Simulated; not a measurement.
# TaHgP4: from a guess to a relaxed structure, part 2 of 2

Where does this trial cell of TaHgP4 go when cell and atoms are let free?

DFT PBE, scalar-relativistic, plane waves, PAW. Earlier steps stand in the parts before.

### Step 4. Relaxation on the finer mesh

The end of the coarse run is made exact in the group found at a tolerance of 0.06 Å and reduced to its primitive cell.

input.yaml

```yaml
crystal:
  lattice:
    - [4.1370782752, -4.5554053968, 0.0]
    - [4.1370782752, 4.5554053968, 0.0]
    - [0.0, 0.0, 3.8364888142]
  atoms:
    - { symbol: Ta, position: [0.5, 0.5, 0.5] }
    - { symbol: Hg, position: [0.0, 0.0, 0.0] }
    - { symbol: P, position: [0.6692371152, 0.3307628848, 0.0] }
    - { symbol: P, position: [0.3307628848, 0.6692371152, 0.0] }
    - { symbol: P, position: [0.7919872973, 0.7919872973, 0.5] }
    - { symbol: P, position: [0.2080127027, 0.2080127027, 0.5] }
basis:
  ecutwfc: 420
kpoints:
  mp_grid: { grid: [6, 6, 10] }
hamiltonian:
  xc: pbe
scf:
  occupations: { method: gaussian, width: 0.1 }
output:
  forces: true
  stress: true
  eigenvalues: true
relax:
  adjacent_minimum: "off"
  f_tol: 0.01
  max_steps: 80
  cell: { stress_tol: 0.05 }
```

Started as:

```
$ dft run input.yaml --threads 1 --pin off --max-ram 2560MiB --backend cpu --events-out ev --progress --plain --runs-dir out
```

What it wrote:

```text
Warning: RAYON_NUM_THREADS=1 ignored (pool sized by the plan → 1); use --threads N
Engine: dft, x86_64-unknown-linux-gnu
Pseudopotentials: kind: paw
Pseudopotential: Ta, paw, valence charge 13, recommended cutoff 420 eV (normal), Ta.paw
Pseudopotential: Hg, paw, valence charge 20, recommended cutoff 420 eV (normal), Hg.paw
Pseudopotential: P, paw, valence charge 5, recommended cutoff 420 eV (normal), P.paw
Functional definition: PBE
  parameter kappa = 0.804
  parameter beta = 0.06672455060314922
  exchange = pbe_x(kappa = kappa, mu = beta*pi^2/3)
  correlation = pbe_c(beta = beta)
Crystal: 6 atoms, lattice volume = 144.605 Å³
Basis set: ecut = 420 eV, 2827 PW (Γ), exchange–correlation on 90×90×54 points (8 copies of the dense FFT grid, shifted against one another)
Bands: 33, of which v1, the nominal top of the filled ones, is band 27 counted from 1 (26 counted from 0)
Symmetry: 8 space group operations
Space group: Cmmm (ITA 65), of the structure as read, at distance tolerance 5.2e-5 Å
k-points: 78 of 360
Non-local potential: Ta, projectors of the file, l = 0: 3, l = 1: 2, l = 2: 2, l = 3: 1
Non-local potential: Hg, projectors of the file, l = 0: 3, l = 1: 2, l = 2: 2, l = 3: 1
Non-local potential: P, projectors of the file, l = 0: 2, l = 1: 2, l = 2: 2
PAW form: soft (Blöchl's): semilocal exchange-correlation on the pseudo side does not see the compensation charge
PAW one-centre angular grid: Ta, 590 points (default); XC on 64 Gauss nodes
PAW one-centre angular grid: Hg, 590 points (default); XC on 64 Gauss nodes
PAW one-centre angular grid: P, 110 points (default); XC on 64 Gauss nodes
Initial density: superposition of atomic densities (neutral atoms: chi_scale 0, normalization atom), corrected by the library's trained network
Initial wavefunctions: pseudopotential atomic-orbital guess
Functional: x = pbe(κ = 0.804, μ = 0.2195149727645171), c = pbe(β = 0.06672455060314922)
SCF iter   1: F=—  HF=-26765.598965 eV  |F-HF|=—  |Δ(HF+E_count)|=         —  Δρ=4.31e-3  dr2=5.53e-2  ethr=1.77e-3  ⟨swp⟩=8.6  Hψ=12776  notcnv=0
preconditioner: auto → Kerker (q_TF=auto, 2.308 Å⁻¹)  [metal: Δε(μ)=0.020 eV  Ē_g=7.183 eV  σ=0.100 eV  W_gap=0.11  n_scr=34 (ndim 8)  ℏωp=18.8 eV  f_vac=0.007  D(μ)=4.20/eV (n_scr^D=34)]
SCF iter   2: F=—  HF=-26765.594045 eV  |F-HF|=—  |Δ(HF+E_count)|=   4.92e-3  Δρ=2.58e-3  dr2=2.33e-2  ethr=1.04e-4  ⟨swp⟩=2.0  Hψ=3669  notcnv=0
SCF iter   3: F=—  HF=-26765.590518 eV  |F-HF|=—  |Δ(HF+E_count)|=   3.53e-3  Δρ=5.18e-4  dr2=9.43e-4  ethr=4.39e-5  ⟨swp⟩=2.4  Hψ=3545  notcnv=0
SCF iter   4: F=—  HF=-26765.590558 eV  |F-HF|=—  |Δ(HF+E_count)|=   4.05e-5  Δρ=2.10e-4  dr2=1.70e-4  ethr=1.78e-6  ⟨swp⟩=2.1  Hψ=3145  notcnv=0
SCF iter   5: F=—  HF=-26765.590609 eV  |F-HF|=—  |Δ(HF+E_count)|=   5.02e-5  Δρ=7.43e-5  dr2=2.03e-5  ethr=3.21e-7  ⟨swp⟩=2.1  Hψ=3399  notcnv=0
SCF iter   6: F=—  HF=-26765.590623 eV  |F-HF|=—  |Δ(HF+E_count)|=   1.44e-5  Δρ=2.17e-5  dr2=1.18e-6  ethr=3.84e-8  ⟨swp⟩=2.0  Hψ=3936  notcnv=0
SCF iter   7: F=—  HF=-26765.590624 eV  |F-HF|=—  |Δ(HF+E_count)|=   9.12e-7  Δρ=7.63e-6  dr2=1.03e-7  ethr=2.22e-9  ⟨swp⟩=2.1  Hψ=4329  notcnv=0
SCF iter   8: F=-26765.590624 eV  HF=-26765.590624 eV  |F-HF|=9.34e-9  |Δ(HF+E_count)|=   9.74e-8  Δρ=2.16e-6  dr2=8.56e-9  ethr=1.89e-10  ⟨swp⟩=10.2  Hψ=11818  notcnv=0
SCF 1 converged in 8 iterations: F = -26765.590624 eV  dr2 = 8.56e-9
relax step   1: F+E_penalty+E_count = -26765.59062395 eV  Δ(F+E_penalty+E_count) = +0.000e0 eV  max|allowed force component| = 2.535e-1 eV/Å  Δτ_max = 0.0000 Å  P = -0.316 GPa  Ω = 144.605 Å³  (8 SCF iters, dr2 threshold 1.00e-7 eV, accepted)
Crystal: 6 atoms, lattice volume = 141.991 Å³
Basis set: ecut = 420 eV, 2775 PW (Γ), exchange–correlation on 90×90×54 points (8 copies of the dense FFT grid, shifted against one another)
Initial density: handed on by an earlier stage of this run
Initial wavefunctions: those handed on with the density
iter 1 solved again at ethr=4.33e-5 eV; its pass at ethr=3.10e-3 eV (dr2=2.30e-2 eV) is discarded
SCF iter   1: F=—  HF=-26765.613042 eV  |F-HF|=—  |Δ(HF+E_count)|=         —  Δρ=2.86e-3  dr2=2.25e-2  ethr=4.33e-5  ⟨swp⟩=2.0  Hψ=14472  notcnv=0
preconditioner: auto → Kerker (q_TF=auto, 2.315 Å⁻¹)  [metal: Δε(μ)=0.008 eV  Ē_g=7.214 eV  σ=0.100 eV  W_gap=0.05  n_scr=34 (ndim 8)  ℏωp=19.0 eV  f_vac=0.006  D(μ)=3.93/eV (n_scr^D=30)]
SCF iter   2: F=—  HF=-26765.610080 eV  |F-HF|=—  |Δ(HF+E_count)|=   2.96e-3  Δρ=1.54e-3  dr2=7.60e-3  ethr=4.24e-5  ⟨swp⟩=1.5  Hψ=2681  notcnv=0
SCF iter   3: F=—  HF=-26765.608693 eV  |F-HF|=—  |Δ(HF+E_count)|=   1.39e-3  Δρ=3.02e-4  dr2=3.92e-4  ethr=1.43e-5  ⟨swp⟩=2.4  Hψ=3501  notcnv=0
SCF iter   4: F=—  HF=-26765.608628 eV  |F-HF|=—  |Δ(HF+E_count)|=   6.54e-5  Δρ=9.51e-5  dr2=2.47e-5  ethr=7.39e-7  ⟨swp⟩=2.1  Hψ=3395  notcnv=0
SCF iter   5: F=—  HF=-26765.608629 eV  |F-HF|=—  |Δ(HF+E_count)|=   9.88e-7  Δρ=2.84e-5  dr2=2.00e-6  ethr=4.66e-8  ⟨swp⟩=2.1  Hψ=3823  notcnv=0
SCF iter   6: F=-26765.608630 eV  HF=-26765.608630 eV  |F-HF|=1.26e-7  |Δ(HF+E_count)|=   9.53e-7  Δρ=7.87e-6  dr2=1.40e-7  ethr=1.13e-9  ⟨swp⟩=8.2  Hψ=11872  notcnv=0
SCF 2 converged in 6 iterations: F = -26765.608630 eV  dr2 = 1.40e-7
relax step   2: F+E_penalty+E_count = -26765.60862983 eV  Δ(F+E_penalty+E_count) = -1.801e-2 eV  max|allowed force component| = 5.111e-2 eV/Å  Δτ_max = 0.0474 Å  P = -0.036 GPa  Ω = 141.991 Å³  energy of the carried Pulay correction = +4.628e-4 eV  (6 SCF iters, dr2 threshold 6.00e-7 eV, accepted)
Crystal: 6 atoms, lattice volume = 142.314 Å³
Basis set: ecut = 420 eV, 2803 PW (Γ), exchange–correlation on 90×90×54 points (8 copies of the dense FFT grid, shifted against one another)
iter 1 solved again at ethr=2.56e-6 eV; its pass at ethr=3.10e-3 eV (dr2=1.36e-3 eV) is discarded
SCF iter   1: F=—  HF=-26765.612286 eV  |F-HF|=—  |Δ(HF+E_count)|=         —  Δρ=9.14e-4  dr2=1.36e-3  ethr=2.56e-6  ⟨swp⟩=2.7  Hψ=15849  notcnv=0
preconditioner: auto → Kerker (q_TF=auto, 2.314 Å⁻¹)  [metal: Δε(μ)=0.008 eV  Ē_g=7.245 eV  σ=0.100 eV  W_gap=0.05  n_scr=34 (ndim 8)  ℏωp=18.9 eV  f_vac=0.010  D(μ)=3.82/eV (n_scr^D=30)]
SCF iter   2: F=—  HF=-26765.612174 eV  |F-HF|=—  |Δ(HF+E_count)|=   1.12e-4  Δρ=5.32e-4  dr2=4.75e-4  ethr=2.56e-6  ⟨swp⟩=1.0  Hψ=2576  notcnv=0
SCF iter   3: F=—  HF=-26765.612113 eV  |F-HF|=—  |Δ(HF+E_count)|=   6.15e-5  Δρ=6.56e-5  dr2=6.85e-6  ethr=8.96e-7  ⟨swp⟩=2.2  Hψ=3431  notcnv=0
SCF iter   4: F=—  HF=-26765.612115 eV  |F-HF|=—  |Δ(HF+E_count)|=   2.39e-6  Δρ=1.59e-5  dr2=6.36e-7  ethr=1.29e-8  ⟨swp⟩=2.4  Hψ=4312  notcnv=0
iter 5 did not close the SCF: its close was put off for the readings that it lacked (scf_convergence_deferred on its scf_iter line)
SCF iter   5: F=-26765.612115 eV  HF=-26765.612115 eV  |F-HF|=6.58e-8  |Δ(HF+E_count)|=   3.02e-7  Δρ=5.49e-6  dr2=8.20e-8  ethr=1.20e-9  ⟨swp⟩=2.0  Hψ=3496  notcnv=0
SCF iter   6: F=-26765.612115 eV  HF=-26765.612115 eV  |F-HF|=7.44e-9  |Δ(HF+E_count)|=   7.43e-8  Δρ=2.09e-6  dr2=1.20e-8  ethr=1.55e-10  ⟨swp⟩=3.6  Hψ=10507  notcnv=0
SCF 3 converged in 6 iterations: F = -26765.612115 eV  dr2 = 1.20e-8
relax step   3: F+E_penalty+E_count = -26765.61211531 eV  Δ(F+E_penalty+E_count) = -3.485e-3 eV  max|allowed force component| = 3.602e-2 eV/Å  Δτ_max = 0.0091 Å  P = +0.017 GPa  Ω = 142.314 Å³  energy of the carried Pulay correction = +4.052e-4 eV  (6 SCF iters, dr2 threshold 5.13e-7 eV, accepted)
Crystal: 6 atoms, lattice volume = 142.591 Å³
iter 1 solved again at ethr=7.18e-7 eV; its pass at ethr=3.10e-3 eV (dr2=3.81e-4 eV) is discarded
SCF iter   1: F=—  HF=-26765.612519 eV  |F-HF|=—  |Δ(HF+E_count)|=         —  Δρ=4.30e-4  dr2=2.63e-4  ethr=7.18e-7  ⟨swp⟩=3.0  Hψ=14442  notcnv=0
preconditioner: auto → LDOS  [metal: Δε(μ)=0.010 eV  Ē_g=7.242 eV  σ=0.100 eV  W_gap=0.06  n_scr=34 (ndim 8)  ℏωp=18.9 eV  f_vac=0.011  D(μ)=3.74/eV (n_scr^D=26)  β→1.0]
SCF iter   2: F=—  HF=-26765.612486 eV  |F-HF|=—  |Δ(HF+E_count)|=   3.24e-5  Δρ=1.44e-4  dr2=2.99e-5  ethr=4.96e-7  ⟨swp⟩=2.0  Hψ=3809  notcnv=0
SCF iter   3: F=—  HF=-26765.612470 eV  |F-HF|=—  |Δ(HF+E_count)|=   1.61e-5  Δρ=4.37e-5  dr2=2.65e-6  ethr=5.64e-8  ⟨swp⟩=2.0  Hψ=4514  notcnv=0
SCF iter   4: F=-26765.612470 eV  HF=-26765.612470 eV  |F-HF|=1.89e-10  |Δ(HF+E_count)|=   5.90e-7  Δρ=6.24e-6  dr2=6.07e-8  ethr=1.53e-10  ⟨swp⟩=6.8  Hψ=14664  notcnv=0
SCF 4 converged in 4 iterations: F = -26765.612470 eV  dr2 = 6.07e-8
relax step   4: F+E_penalty+E_count = -26765.61246953 eV  Δ(F+E_penalty+E_count) = -3.542e-4 eV  max|allowed force component| = 4.420e-3 eV/Å  Δτ_max = 0.0054 Å  P = +0.004 GPa  Ω = 142.591 Å³  energy of the carried Pulay correction = +3.558e-4 eV  (4 SCF iters, dr2 threshold 8.11e-8 eV, accepted)
Initial wavefunctions: pseudopotential atomic-orbital guess (no wavefunctions were taken with the density)
iter 1 solved again at ethr=3.16e-7 eV; its pass at ethr=3.10e-3 eV (dr2=1.68e-4 eV) is discarded
SCF iter   1: F=—  HF=-26765.612008 eV  |F-HF|=—  |Δ(HF+E_count)|=         —  Δρ=7.33e-5  dr2=3.71e-7  ethr=3.16e-7  ⟨swp⟩=4.0  Hψ=19722  notcnv=0
preconditioner: auto → LDOS  [metal: Δε(μ)=0.010 eV  Ē_g=7.239 eV  σ=0.100 eV  W_gap=0.06  n_scr=34 (ndim 8)  ℏωp=18.9 eV  f_vac=0.011  D(μ)=3.74/eV (n_scr^D=26)  β→1.0]
SCF iter   2: F=—  HF=-26765.612163 eV  |F-HF|=—  |Δ(HF+E_count)|=   1.55e-4  Δρ=4.98e-6  dr2=2.85e-8  ethr=7.01e-10  ⟨swp⟩=3.0  Hψ=5308  notcnv=0
SCF iter   3: F=—  HF=-26765.612163 eV  |F-HF|=—  |Δ(HF+E_count)|=   4.71e-9  Δρ=2.08e-6  dr2=1.12e-8  ethr=5.39e-11  ⟨swp⟩=2.1  Hψ=4682  notcnv=0
SCF iter   4: F=—  HF=-26765.612163 eV  |F-HF|=—  |Δ(HF+E_count)|=  6.18e-10  Δρ=6.52e-7  dr2=5.23e-10  ethr=2.12e-11  ⟨swp⟩=2.0  Hψ=3473  notcnv=0
SCF iter   5: F=—  HF=-26765.612163 eV  |F-HF|=—  |Δ(HF+E_count)|=  7.28e-11  Δρ=2.03e-7  dr2=2.00e-10  ethr=1.00e-12  ⟨swp⟩=8.9  Hψ=13085  notcnv=0
SCF iter   6: F=-26765.612163 eV  HF=-26765.612163 eV  |F-HF|=1.09e-11  |Δ(HF+E_count)|=  1.24e-10  Δρ=6.43e-8  dr2=7.24e-12  ethr=1.00e-12  ⟨swp⟩=4.3  Hψ=9897  notcnv=0
SCF 5 converged in 6 iterations: F = -26765.612163 eV  dr2 = 7.24e-12
relax step   5: F+E_penalty+E_count = -26765.61216335 eV  Δ(F+E_penalty+E_count) = +3.062e-4 eV  max|allowed force component| = 4.524e-3 eV/Å  Δτ_max = 0.0000 Å  P = +0.002 GPa  Ω = 142.591 Å³  stress off target by 2.37e-2 GPa  SCF on the basis re-selected at this cell (its energy is not comparable with the rows above)  (6 SCF iters)
basis re-selected at this cell: Δ(F+E_penalty+E_count) = +3.062e-4 eV, ΔP = -0.002 GPa vs the last step (what re-selecting the basis moved, of the pressure what is left beyond the Pulay correction that the steps carried, after the strain that the cell walked since its last selection, with what the two solves' SCF thresholds leave and, on support functions, any second-order correction that the steps lacked; it is no measure of the basis error at this ecutwfc). This SCF's stress stands 2.37e-2 GPa from its target on what of the cell is left free (relax.cell.stress_tol is 5.00e-2 GPa) and its largest allowed force component is 4.52e-3 eV/Å (relax.f_tol is 1.00e-2 eV/Å): within both
SCF converged after 6 iterations
Free energy (F): -26765.612163 eV
Harris-Foulkes:  -26765.612163 eV  (|F-HF|=1.09e-11)
Internal energy: -26765.593442 eV  (E = F + TS)
E sigma→0 (E₀):  -26765.602802 eV
Entropy (-TS):   -0.018722 eV (-3.120 meV/atom)
Fermi energy:    7.542778 eV
--- Per-component energies (eV) ---
  E_band       = -753.297307
  E_kinetic    = 1238.872608
  E_local      = -5323.275661  (includes V_loc(G=0)·N_el)
  E_nonlocal   = 220.992023
  E_hartree    = 2196.643420
  E_xc         = -678.966590
  E_vxc        = -701.649903  (∫ρ·V_xc dr)
  E_paw        = -20616.624558  (= ΣΔE_a)
  E_vpaw       = -581.524241  (= ΣTr[D̂ρ^β])
  E_aug_tail   = 0.001088  (compensation charges beyond the density's cutoff)
  E_ewald      = -3803.235773
  E_smearing   = -0.018722  (= −TS)
  E_closure    = 0.000000  (closes the sum)
  Σ components = -26765.612163   (vs F -26765.612163, Δ=0.00e0)
--- Forces (eV/Å), atoms counted from 1 ---
  atom   1  Ta    -0.00000000     0.00000000     0.00000000
  atom   2  Hg    -0.00000000    -0.00000000     0.00000000
  atom   3  P     -0.00000000    -0.00229570    -0.00000000
  atom   4  P      0.00000000     0.00229570     0.00000000
  atom   5  P     -0.00452353     0.00000000    -0.00000000
  atom   6  P      0.00452353    -0.00000000     0.00000000
  max |Σ_I F_I| component: 8.67e-19 eV/Å
--- Stress (GPa, compression-positive) ---
       -0.019850       0.000000      -0.000000
        0.000000       0.003126       0.000000
       -0.000000       0.000000       0.023684
  P = ⅓ Tr σ = 0.0023 GPa (0.023 kbar)
--- Band table (eV; the first three rows and the last of 78) ---
  k-point 0: bands = ["-107.7679", "-60.2173", "-56.2561", "-56.2166", "-56.0956", "-26.7935", "-26.7933", "-26.7850", "-4.3271", "-2.7258", "-2.0707", "-1.5086", "-0.3646", "-0.1251", "0.3988", "0.5830", "0.6215", "2.0354", "4.1569", "4.5523", "4.6983", "5.1470", "5.3875", "6.3150", "7.1510", "8.2104", "8.4364", "8.6166", "8.6535", "9.0614", "10.0873", "10.6110", "11.0244"]
  k-point 1: bands = ["-107.7679", "-60.2172", "-56.2563", "-56.2166", "-56.0955", "-26.7928", "-26.7926", "-26.7918", "-4.2261", "-2.6387", "-2.1671", "-1.5406", "-0.2048", "-0.0726", "0.4113", "0.5491", "0.6200", "2.0072", "4.2297", "4.6245", "4.6376", "5.3458", "5.4255", "5.8210", "6.6931", "7.4796", "8.6407", "8.9197", "8.9423", "8.9674", "9.9891", "10.5934", "10.8906"]
  k-point 2: bands = ["-107.7679", "-60.2169", "-56.2568", "-56.2165", "-56.0955", "-26.8094", "-26.7916", "-26.7901", "-3.9338", "-2.4069", "-2.3722", "-1.6245", "0.0707", "0.1916", "0.4439", "0.4635", "0.5860", "1.9365", "4.4463", "4.6198", "4.8600", "4.9959", "5.3142", "5.7075", "6.1134", "6.2771", "8.4303", "8.5115", "9.2786", "9.3955", "9.8608", "10.1530", "11.1731"]
  k-point 77: bands = ["-107.7679", "-60.2162", "-56.2582", "-56.2165", "-56.0954", "-26.8553", "-26.7883", "-26.7837", "-2.7990", "-2.5288", "-1.9693", "-1.8870", "0.1455", "0.2336", "0.5415", "0.5510", "1.4310", "1.9511", "2.5670", "3.0909", "4.3584", "4.7980", "5.6556", "6.2281", "6.9337", "7.1088", "7.7291", "8.2054", "8.4463", "9.3603", "9.5724", "9.6152", "10.2748"]
--- Relaxed structure (4 steps of the walk, 4 accepted, 1 SCFs on fresh bases) ---
  F+E_penalty+E_count = -26765.61216335 eV   max|allowed force component| = 4.524e-3 eV/Å   (the final SCF, on the basis selected at the relaxed cell)
  cell:  # Å, volume = 142.5911 Å³
    - [4.137903070955068, -4.586662934294358, 1.489601718392856e-32]
    - [4.137903070955068, 4.586662934294358, 6.204225802477342e-33]
    - [8.938951478903153e-33, -3.660043125220188e-33, 3.7565166398920407]
  atoms:
    - { symbol: Ta, position: [0.5, 0.5, 0.5000000000000001] }
    - { symbol: Hg, position: [-1.0482781328889138e-19, -1.0482781328889138e-19, -8.879182904239116e-34] }
    - { symbol: P, position: [0.6749593307181868, 0.3250406692818132, 5.333784783465169e-35] }
    - { symbol: P, position: [0.3250406692818132, 0.6749593307181868, 1.5091473416745637e-33] }
    - { symbol: P, position: [0.7925126466287723, 0.7925126466287723, 0.5000000000000001] }
    - { symbol: P, position: [0.20748735337122753, 0.20748735337122753, 0.5000000000000001] }
```

It took 4.1 min on 1 thread of AMD EPYC (Zen 3), shared host; peak memory 0.62 GiB.

The steps of the relaxation:

```
step  E - E(step 1) (eV/cell)  largest force component (eV/Å)  pressure (GPa)  volume (Å³)
   1                   0.0000                          0.2535           -0.32       144.61
   2                  -0.0180                          0.0511           -0.04       141.99
   3                  -0.0215                          0.0360            0.02       142.31
   4                  -0.0218                          0.0044            0.00       142.59
   5                  -0.0215                          0.0045            0.00       142.59
```

Step 1 is the start. Step 5 repeats the geometry before it on a plane-wave basis chosen anew for that cell, so its energy need not be comparable with the rows above.

Lengths and angles in the start's conventional setting:

|  | before | after | change |
| --- | --- | --- | --- |
| a (Å) | 8.274 | 8.276 | 0.0 % |
| b (Å) | 9.111 | 9.173 | +0.7 % |
| c (Å) | 3.836 | 3.757 | -2.1 % |
| volume (Å³/atom) | 24.10 | 23.77 | -1.4 % |
| shortest distance (Å) | 2.416 | 2.421 | +0.2 % |
| space group (0.01 Å) | Cmmm | Cmmm | same |

Forces and stress were held to the start's 8 operations: a distortion of lower symmetry was not tested.

### Step 5. Changing settings: mp_grid.grid [9, 9, 15]

input.yaml

```yaml
crystal:
  lattice:
    - [4.137903071, -4.5866629343, 0.0]
    - [4.137903071, 4.5866629343, 0.0]
    - [0.0, 0.0, 3.7565166399]
  atoms:
    - { symbol: Ta, position: [0.5, 0.5, 0.5] }
    - { symbol: Hg, position: [0.0, 0.0, 0.0] }
    - { symbol: P, position: [0.6749593307, 0.3250406693, 0.0] }
    - { symbol: P, position: [0.3250406693, 0.6749593307, 0.0] }
    - { symbol: P, position: [0.7925126466, 0.7925126466, 0.5] }
    - { symbol: P, position: [0.2074873534, 0.2074873534, 0.5] }
basis:
  ecutwfc: 420
kpoints:
  mp_grid: { grid: [9, 9, 15] }
hamiltonian:
  xc: pbe
scf:
  occupations: { method: gaussian, width: 0.1 }
output:
  forces: true
  eigenvalues: true
  stress: true
```

Started as:

```
$ dft run input.yaml --threads 1 --pin off --max-ram 2560MiB --backend cpu --events-out ev --progress --plain --runs-dir out
```

What it wrote, cut to the lines that bear on the results:

```text
Warning: RAYON_NUM_THREADS=1 ignored (pool sized by the plan → 1); use --threads N
[...]
Pseudopotentials: kind: paw
Pseudopotential: Ta, paw, valence charge 13, recommended cutoff 420 eV (normal), Ta.paw
Pseudopotential: Hg, paw, valence charge 20, recommended cutoff 420 eV (normal), Hg.paw
Pseudopotential: P, paw, valence charge 5, recommended cutoff 420 eV (normal), P.paw
Functional definition: PBE
[...]
Crystal: 6 atoms, lattice volume = 142.591 Å³
Basis set: ecut = 420 eV, 2803 PW (Γ), exchange–correlation on 90×90×54 points (8 copies of the dense FFT grid, shifted against one another)
Bands: 33, of which v1, the nominal top of the filled ones, is band 27 counted from 1 (26 counted from 0)
Symmetry: 8 space group operations
Space group: Cmmm (ITA 65), of the structure as read, at distance tolerance 5.2e-5 Å
k-points: 200 of 1215
[...]
SCF iter   8: F=-26765.610614 eV  HF=-26765.610614 eV  |F-HF|=1.19e-8  |Δ(HF+E_count)|=   1.46e-7  Δρ=2.31e-6  dr2=1.09e-8  ethr=1.89e-10  ⟨swp⟩=10.4  Hψ=30616  notcnv=0
[...]
SCF converged after 8 iterations
Free energy (F): -26765.610614 eV
[...]
E sigma→0 (E₀):  -26765.601006 eV
Entropy (-TS):   -0.019217 eV (-3.203 meV/atom)
Fermi energy:    7.548934 eV
[...]
--- Forces (eV/Å), atoms counted from 1 ---
  atom   1  Ta     0.00000000     0.00000000     0.00000000
  atom   2  Hg     0.00000000     0.00000000     0.00000000
  atom   3  P      0.00000000     0.02464387     0.00000000
  atom   4  P      0.00000000    -0.02464387     0.00000000
  atom   5  P      0.01707341     0.00000000     0.00000000
  atom   6  P     -0.01707341     0.00000000     0.00000000
[...]
--- Stress (GPa, compression-positive) ---
       -0.056396       0.000000       0.000000
        0.000000      -0.103582       0.000000
        0.000000       0.000000       0.139801
  P = ⅓ Tr σ = -0.0067 GPa (-0.067 kbar)
--- Band table (eV; the first three rows and the last of 200) ---
[...]
```

Run time: 1.8 min. Hardware: 1 thread of AMD EPYC (Zen 3), shared host; peak memory 0.88 GiB.

```csv
run,ending,energy change,pressure (GPa),gap (eV),force (eV/Å),cycles,time
step 4,converged,0,0.0,0.00,0.00,-,4.1 min
variant,converged,+0.3 meV/atom,0.0,0.00,0.02,8,1.8 min
```

Changing the k-point mesh moves the energy by +0.3 meV/atom, and the largest force goes from 0.00 to 0.02 eV/Å. Sampling errors of the energy have no fixed sign.

### Step 6. Results

This closing draws on all 2 parts.

| quantity | value |
| --- | --- |
| symmetry at the end (tolerance 0.05 Å) | space group Cmmm (No. 65) |
| conventional cell | a = 8.276 Å, b = 9.173 Å, c = 3.757 Å, α = 90.00°, β = 90.00°, γ = 90.00° |
| volume | 23.77 Å³/atom |
| energy over the elements, black P | +0.46 eV/atom |
| gap on the mesh | none (metal) |

**Reading.** The space group Cmmm (No. 65) is kept, at nearly the size of the first guess. With a positive formation energy it can't be a ground state. No finished test with a distortion of lower symmetry is shown, so the end may be a saddle point. The runs treat Hg, Ta without spin-orbit coupling.
